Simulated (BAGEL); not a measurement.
# C2H4BrF (SMILES CC(F)Br) at HF/3-21G (density fitting with qzvpp-jkfit)

Aim: the energy change on altering one bond length of C2H4BrF at HF/3-21G (density fitting with qzvpp-jkfit), from 2 runs. 

The results are computed with BAGEL 1.2.2.

4 further runs of the same task are left out: 4 that didn't finish. Runs told in other sessions of the task aren't counted.

**1. Starting point**

C2H4BrF has 8 atoms, charge 0, and is taken as a singlet. SMILES: `CC(F)Br`. The shape is that of a PBE0-D4/def2-TZVP optimisation.

Bond lengths: C1–C2 1.498 Å, C2–F3 1.360 Å, C2–Br4 1.955 Å, C1–H5 1.090 Å, C1–H6 1.093 Å, C1–H7 1.090 Å, C2–H8 1.090 Å. Some angles: C1–C2–F3 110.4°, C1–C2–Br4 111.1°, F3–C2–Br4 108.4°, C1–C2–H8 113.8°, F3–C2–H8 108.2°, Br4–C2–H8 104.7°, C2–C1–H5 110.3°, C2–C1–H6 108.9°, C2–C1–H7 110.4°, H5–C1–H6 109.0°.

**2. A single-point energy at HF/3-21G (density fitting with qzvpp-jkfit)**

Input file job.json:

```json
{ "bagel" : [

{
  "title" : "molecule",
  "basis" : "3-21g",
  "df_basis" : "qzvpp-jkfit",
  "angstrom" : "true",
  "geometry" : [
    { "atom" : "C", "xyz" : [       0.098900,       0.803100,       0.052200 ] },
    { "atom" : "C", "xyz" : [      -0.106000,      -0.679500,       0.104600 ] },
    { "atom" : "F", "xyz" : [       0.941100,      -1.282000,       0.728500 ] },
    { "atom" : "Br", "xyz" : [      -0.268000,      -1.430300,      -1.693200 ] },
    { "atom" : "H", "xyz" : [      -0.749600,       1.285600,      -0.432300 ] },
    { "atom" : "H", "xyz" : [       0.190700,       1.183600,       1.072800 ] },
    { "atom" : "H", "xyz" : [       1.007900,       1.041000,      -0.500600 ] },
    { "atom" : "H", "xyz" : [      -1.022900,      -0.978600,       0.612000 ] }
  ]
},

{
  "title" : "hf"
},

{
  "title" : "print",
  "file" : "orbitals.molden",
  "orbitals" : "true"
}

]}
```

Command:

```bash
$ BAGEL_NUM_THREADS=1 BAGEL job.json > job.out
```

Standard output:

```text
* using 1 threads per process

  ===============================================================
  ===============================================================

  *** Geometry ***

  { "atom" : "C", "xyz" : [      0.186894,      1.517639,      0.098644 ] },
  { "atom" : "C", "xyz" : [     -0.200311,     -1.284069,      0.197665 ] },
  { "atom" : "F", "xyz" : [      1.778421,     -2.422629,      1.376665 ] },
  { "atom" : "Br", "xyz" : [     -0.506447,     -2.702875,     -3.199684 ] },
  { "atom" : "H", "xyz" : [     -1.416539,      2.429432,     -0.816929 ] },
  { "atom" : "H", "xyz" : [      0.360371,      2.236680,      2.027298 ] },
  { "atom" : "H", "xyz" : [      1.904655,      1.967205,     -0.945997 ] },
  { "atom" : "H", "xyz" : [     -1.933001,     -1.849286,      1.156512 ] },

  Number of auxiliary basis functions:      565

  Since a DF basis is specified, we compute 2- and 3-index integrals:
    o Being stored without compression. Storage requirement is 0.015 GB

  Number of basis functions:       57
  Number of electrons      :       60

    * METHOD: MOLECULE                             0.22

  *** RHF ***

  === Nuclear Repulsion ===
   254.2277356840

      * DIIS with orbital gradients will be used.

  === RHF iteration (3-21g) ===
      0      -2736.46864066          0.01908580           0.06
      1      -2736.55043968          0.01038667           0.05
      2      -2736.57369687          0.00138205           0.05
      3      -2736.57460715          0.00033569           0.05
      4      -2736.57466458          0.00010466           0.05
      5      -2736.57467191          0.00001911           0.05
      6      -2736.57467221          0.00000557           0.05
      7      -2736.57467223          0.00000166           0.06
      8      -2736.57467223          0.00000039           0.05
      9      -2736.57467223          0.00000013           0.06
     10      -2736.57467223          0.00000005           0.05
     11      -2736.57467223          0.00000002           0.05
     12      -2736.57467223          0.00000001           0.05
    * SCF iteration converged.

    * Permanent dipole moment:
           (    0.530909,    -0.797032,    -0.338277) a.u.

    * METHOD: HF                                   0.86

    * METHOD: PRINT                                0.01

  ===============================================================
```

Wall time 1.2 s (1 thread of Arm Neoverse V2, shared host); peak memory 0.1 GiB.

**3. The distorted shape**

Input file hf.json:

```json
{ "bagel" : [

{
  "title" : "molecule",
  "basis" : "3-21g",
  "df_basis" : "qzvpp-jkfit",
  "angstrom" : "true",
  "geometry" : [
    { "atom" : "C", "xyz" : [       0.129642,       1.025539,       0.044338 ] },
    { "atom" : "C", "xyz" : [      -0.106000,      -0.679500,       0.104600 ] },
    { "atom" : "F", "xyz" : [       0.941100,      -1.282000,       0.728500 ] },
    { "atom" : "Br", "xyz" : [      -0.268000,      -1.430300,      -1.693200 ] },
    { "atom" : "H", "xyz" : [      -0.718858,       1.508039,      -0.440162 ] },
    { "atom" : "H", "xyz" : [       0.221442,       1.406039,       1.064938 ] },
    { "atom" : "H", "xyz" : [       1.038642,       1.263439,      -0.508462 ] },
    { "atom" : "H", "xyz" : [      -1.022900,      -0.978600,       0.612000 ] }
  ]
},

{
  "title" : "hf"
},

{
  "title" : "print",
  "file" : "orbitals.molden",
  "orbitals" : "true"
}

]}
```

Command:

```bash
$ BAGEL_NUM_THREADS=1 BAGEL hf.json > hf.out
```

Standard output:

```text
* using 1 threads per process

  ===============================================================
  ===============================================================

  *** Geometry ***

  { "atom" : "C", "xyz" : [      0.244988,      1.937988,      0.083787 ] },
  { "atom" : "C", "xyz" : [     -0.200311,     -1.284069,      0.197665 ] },
  { "atom" : "F", "xyz" : [      1.778421,     -2.422629,      1.376665 ] },
  { "atom" : "Br", "xyz" : [     -0.506447,     -2.702875,     -3.199684 ] },
  { "atom" : "H", "xyz" : [     -1.358445,      2.849781,     -0.831786 ] },
  { "atom" : "H", "xyz" : [      0.418465,      2.657029,      2.012441 ] },
  { "atom" : "H", "xyz" : [      1.962749,      2.387554,     -0.960854 ] },
  { "atom" : "H", "xyz" : [     -1.933001,     -1.849286,      1.156512 ] },

  Number of auxiliary basis functions:      565

  Since a DF basis is specified, we compute 2- and 3-index integrals:
    o Being stored without compression. Storage requirement is 0.015 GB

  Number of basis functions:       57
  Number of electrons      :       60

    * METHOD: MOLECULE                             0.22

  *** RHF ***

  === Nuclear Repulsion ===
   247.5921643002

      * DIIS with orbital gradients will be used.

  === RHF iteration (3-21g) ===
      0      -2736.44416411          0.01985921           0.06
      1      -2736.52766225          0.01138759           0.05
      2      -2736.55588475          0.00136320           0.06
      3      -2736.55684333          0.00028962           0.06
      4      -2736.55689308          0.00011135           0.06
      5      -2736.55689975          0.00002091           0.06
      6      -2736.55690008          0.00000711           0.06
      7      -2736.55690011          0.00000217           0.06
      8      -2736.55690012          0.00000052           0.06
      9      -2736.55690012          0.00000019           0.06
     10      -2736.55690012          0.00000007           0.06
     11      -2736.55690012          0.00000003           0.06
     12      -2736.55690012          0.00000001           0.06
    * SCF iteration converged.

    * Permanent dipole moment:
           (    0.523595,    -0.815222,    -0.317354) a.u.

    * METHOD: HF                                   0.89

    * METHOD: PRINT                                0.01

  ===============================================================
```

It took 1.3 s on 1 thread of Arm Neoverse V2, shared host; peak memory 0.1 GiB.

**4. What came out**

At HF/3-21G (density fitting with qzvpp-jkfit):

| quantity | value |
| --- | --- |
| first shape: total energy | -2736.57467 Eh |
| first shape: dipole moment | 2.58 D |
| first shape: HOMO energy | -10.93 eV |
| first shape: LUMO energy | 4.38 eV |
| first shape: HOMO–LUMO gap | 15.31 eV |
| distorted shape: total energy | -2736.55690 Eh |
| distorted shape: dipole moment | 2.59 D |
| distorted shape: HOMO energy | -10.80 eV |
| distorted shape: LUMO energy | 4.33 eV |
| distorted shape: HOMO–LUMO gap | 15.13 eV |
| energy change with the C1–C2 bond stretched from 1.498 to 1.722 Å | 0.484 eV |

What this shows: With the C1–C2 bond stretched from 1.498 to 1.722 Å the energy rises by 0.48 eV (11.2 kcal/mol). The first shape isn't relaxed at this level, so the change isn't measured from a minimum.
